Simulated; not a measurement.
**Ti3InC: a line through a two-coordinate scan**

One line of a two-coordinate grid on Ti₃InC (Pm-3m, No. 221; 5 atoms in the cell): c/a of the conventional cell is varied, at volume per atom = 14.903 Å³.

Computed with an electronic-structure code (DFT PBE, scalar-relativistic, plane waves, PAW, unless a step's input says otherwise).

15 further runs of the same task are left out: 15 set aside as unsound or not needed.

**1. The structure to begin with**

Symmetry: Pm-3m, No. 221, cubic system. The conventional cell has a = 4.246 Å, b = 4.246 Å, c = 4.246 Å, α = 90.00°, β = 90.00°, γ = 90.00°. Ti (site symmetry 4/mmm) is surrounded by 2 C at 2.12 Å. In (site symmetry m-3m) has 12 Ti at 3.00 Å as nearest neighbours. Around C (site symmetry m-3m) lie 6 Ti at 2.12 Å.

As a file:

```
CELL_PARAMETERS angstrom
4.24618 0.00000 0.00000
0.00000 4.24618 0.00000
0.00000 0.00000 4.24618
ATOMIC_POSITIONS crystal
Ti 0.50000 0.50000 0.00000
Ti 0.50000 0.00000 0.50000
Ti 0.00000 0.50000 0.50000
In 0.00000 0.00000 0.00000
C 0.50000 0.50000 0.50000
```

It goes back to an entry of the Materials Project, which need not be the stable form.

It is the result of an earlier relaxation at this level (volume 15.31 Å³/atom; gap on the mesh: none (metal)).

**2. What is varied**

The energy is mapped over volume and the cell's shape.

- volume per atom: 7 values from 14.087 to 16.537 Å³
- c/a of the conventional cell: 7 values from 0.923 to 1.083

Nothing else is relaxed (symmetry fixes all fractional coordinates). Energies count from the relaxed crystal. Points are written as (first, second).

**3. Point (14.903 Å³, 0.923)**

File input.yaml:

```yaml
crystal:
  lattice:
    - [4.3219592547, 0.0, 0.0]
    - [0.0, 4.3219592547, 0.0]
    - [0.0, 0.0, 3.9891683921]
  atoms:
    - { symbol: Ti, position: [0.5, 0.5, 0.0] }
    - { symbol: Ti, position: [0.5, 0.0, 0.5] }
    - { symbol: Ti, position: [0.0, 0.5, 0.5] }
    - { symbol: In, position: [0.0, 0.0, 0.0] }
    - { symbol: C, position: [0.5, 0.5, 0.5] }
basis:
  ecutwfc: 520.0
kpoints:
  mp_grid: { grid: [10, 10, 10] }
hamiltonian:
  xc: pbe
scf:
  occupations: { method: gaussian, width: 0.15 }
output:
  forces: true
  stress: true
  eigenvalues: true
```

The run is started by

```sh
$ dft run input.yaml --threads 2 --pin off --max-ram 4096MiB --backend cpu --events-out ev --progress --plain --runs-dir out
```

Further runs follow: the other points of the line.

What does the calculation give? Wanted: for each run, c/a of the conventional cell; energy; slope; pressure.

As calculated:

```
c/a of the conventional cell  step  energy (meV/atom)  slope (meV/atom per unit)  pressure (GPa)
                       0.923     3                 54                      −1344            5.46
                       0.948     –                 27                       −860            4.77
                       0.974     4                 11                       −411            4.37
                       1.000     5                  5                          0            4.23
                       1.027     6                 10                        367            4.37
                       1.055     7                 25                        692            4.77
                       1.083     8                 49                        989            5.44
```

Energies count from the relaxed crystal. Rows without a step come from runs not printed here or follow by symmetry. Slopes come from the forces (and the stress, where the cell changes), not from differences of energies.

**Reading.** Along the line the energy is lowest at 1.000, 5 meV/atom from the zero. Energies and slopes round the minimum, fitted together, put the minimum at 0.9999, with a curvature of about 15000 meV/atom per (unit)². The highest point computed, at 0.923, lies 49 meV/atom above the lowest. This is one cut through a surface in two coordinates; the map's lowest point lies off it.

Time and hardware: 8 timed runs behind this (inputs of 5 atoms) took 4.5 s to 8.7 min of wall time each (median 11 s), on 2 threads of Arm Neoverse V1. For example: PBE single point (6 runs), 4.5 to 14 s each; PBE cell relaxation, 16 s. This isn't a like-for-like benchmark. The hosts were shared, and the program was a development build.
